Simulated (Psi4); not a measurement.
**wB97M-V/def2-TZVPD (core potential, sweep point 4) run of HIO (SMILES OI)**

Aim: the electronic atomisation energy of HIO at wB97M-V/def2-TZVPD (core potential, sweep point 4), from 4 runs. 

The results are computed with Psi4 1.11.

### Step 1. The structure to begin with

The species is HIO (3 atoms), typed as a singlet with charge 0. SMILES: `OI`. Geometry: relaxed at GFN2-xTB.

Bond lengths: O1–I2 1.964 Å, O1–H3 0.960 Å. Angles: I2–O1–H3 107.4°.

### Step 2. The energy at wB97M-V/def2-TZVPD (core potential, sweep point 4) (run 1)

Contents of job.in:

```
memory 1.6 GB

molecule m {
  0 1
  O     -0.369370    -0.455690    -0.248440
  I      1.250560     0.124650     0.698370
  H     -0.881190     0.331040    -0.449930
  symmetry c1
}

set puream true
set scf_type pk
set dft_radial_points 99
set dft_spherical_points 590
set d_convergence 1e-05
set e_convergence 1e-05

energy("wb97m-v/def2-TZVPD")
print_variables()
```

Started as:

```bash
$ psi4 job.in job.out -n 1
```

job.out:

```text
Psi4 1.11 release

   => Loading Basis Set <=

    Name: DEF2-TZVPD
    Role: ORBITAL
    Keyword: BASIS

    !!!  WARNING: ECP capability is in beta. Please check occupations closely.  !!!

         ---------------------------------------------------------
                                   SCF
                              RKS Reference
                        1 Threads,   1525 MiB Core
         ---------------------------------------------------------

  ==> Geometry <==

    Molecular point group: c1
    Full point group: Cs

[... 150 lines left out ...]
                        Total Energy        Delta E     RMS |[F,P]|
[... 6 lines left out ...]
   @RKS iter   5:  -373.49200709073523   -8.54877e-04   3.86247e-05 DIIS
[... 40 lines left out ...]
    Nuclear Repulsion Energy =             63.7408110955174578
[... 5 lines left out ...]
    Total Energy =                       -373.4920193757433822
[... 41 lines left out ...]
  "SCF TOTAL ENERGY"            =>    -373.492019375743
[... 5 lines left out ...]
  Array Variable Map:
  ----------------------------------------------------------------------------
  "CURRENT DIPOLE"              =>       0.016853728948 ... 0.000083896775 1 by 3
  "SCF DIPOLE"                  =>       0.016853728948 ... 0.000083896775 1 by 3
  "SCF TOTAL ENERGIES"          =>    -370.681180047775 ... -373.492019375743 1 by 8

    Psi4 run time: 0:00:24.37
```

Wall time 26 s (1 thread of Intel Xeon Platinum 8488C (Sapphire Rapids), shared host); peak memory 0.72 GiB.

### Step 3. The H atom at the same level (run 2)

Contents of job.in:

```
memory 1600 mb

molecule {
  0 2
  H      0.000000     0.000000     0.000000
  symmetry c1
}

set {
  reference            uks
  puream               true
  scf_type             pk
  dft_radial_points    99
  dft_spherical_points 590
  d_convergence        1e-05
  e_convergence        1e-05
  maxiter              150
}

E, wfn = energy("wb97m-v/def2-TZVPD", return_wfn=True)
```

Run the same way, it converges to -0.49411 Eh (log not shown).

Run 3 isn't shown in full; the table further down has it.

### Step 4. The O atom at the same level (run 4)

Contents of o.inp:

```
memory 1600 mb

molecule m {
  0 3
  O      0.000000     0.000000     0.000000
  units angstrom
  symmetry c1
}

set globals {
  basis                def2-TZVPD
  reference            uks
  puream               true
  scf_type             pk
  dft_radial_points    99
  dft_spherical_points 590
  d_convergence        1e-05
  e_convergence        1e-05
  maxiter              150
}

e = energy("wb97m-v")
print_variables()
```

Run the same way, it converges to -75.07807 Eh (log not shown).

### Step 5. Overview of the runs

```tsv
run	level	core potential	SCF iteration cap	partner	energy (Eh)	dipole moment (D)	HOMO energy (eV)	LUMO energy (eV)	wall time
1	wB97M-V/def2-TZVPD (core potential, sweep point 4)	def2	–	base	-373.492019	1.38	-9.54	-0.72	26 s
2	U-wB97M-V/def2-TZVPD (sweep point 4)	none	150	atoms	-0.494111	0.00	-11.15	–	2.4 s
3	U-wB97M-V/def2-TZVPD (core potential, sweep point 4)	def2	150	atoms	-297.665072	0.00	-10.03	-3.36	5.1 s
4	U-wB97M-V/def2-TZVPD (sweep point 4)	none	150	atoms	-75.078066	0.00	-12.00	-2.09	4.5 s
```

### Step 6. Outcome

At wB97M-V/def2-TZVPD (core potential, sweep point 4):

```
                                  quantity         value
                      O atom: total energy  -75.07807 Eh
                     O atom: dipole moment        0.00 D
O atom: HOMO energy (highest over α and β)     -12.00 eV
 O atom: LUMO energy (lowest over α and β)      -2.09 eV
                              O atom: ⟨S²⟩         2.004
             electronic atomisation energy      6.933 eV
```

In words: Taking the molecule apart into free atoms costs 6.93 eV (669 kJ/mol), before zero-point energy and without spin-orbit coupling. All runs together took 38 s, the longest 26 s.
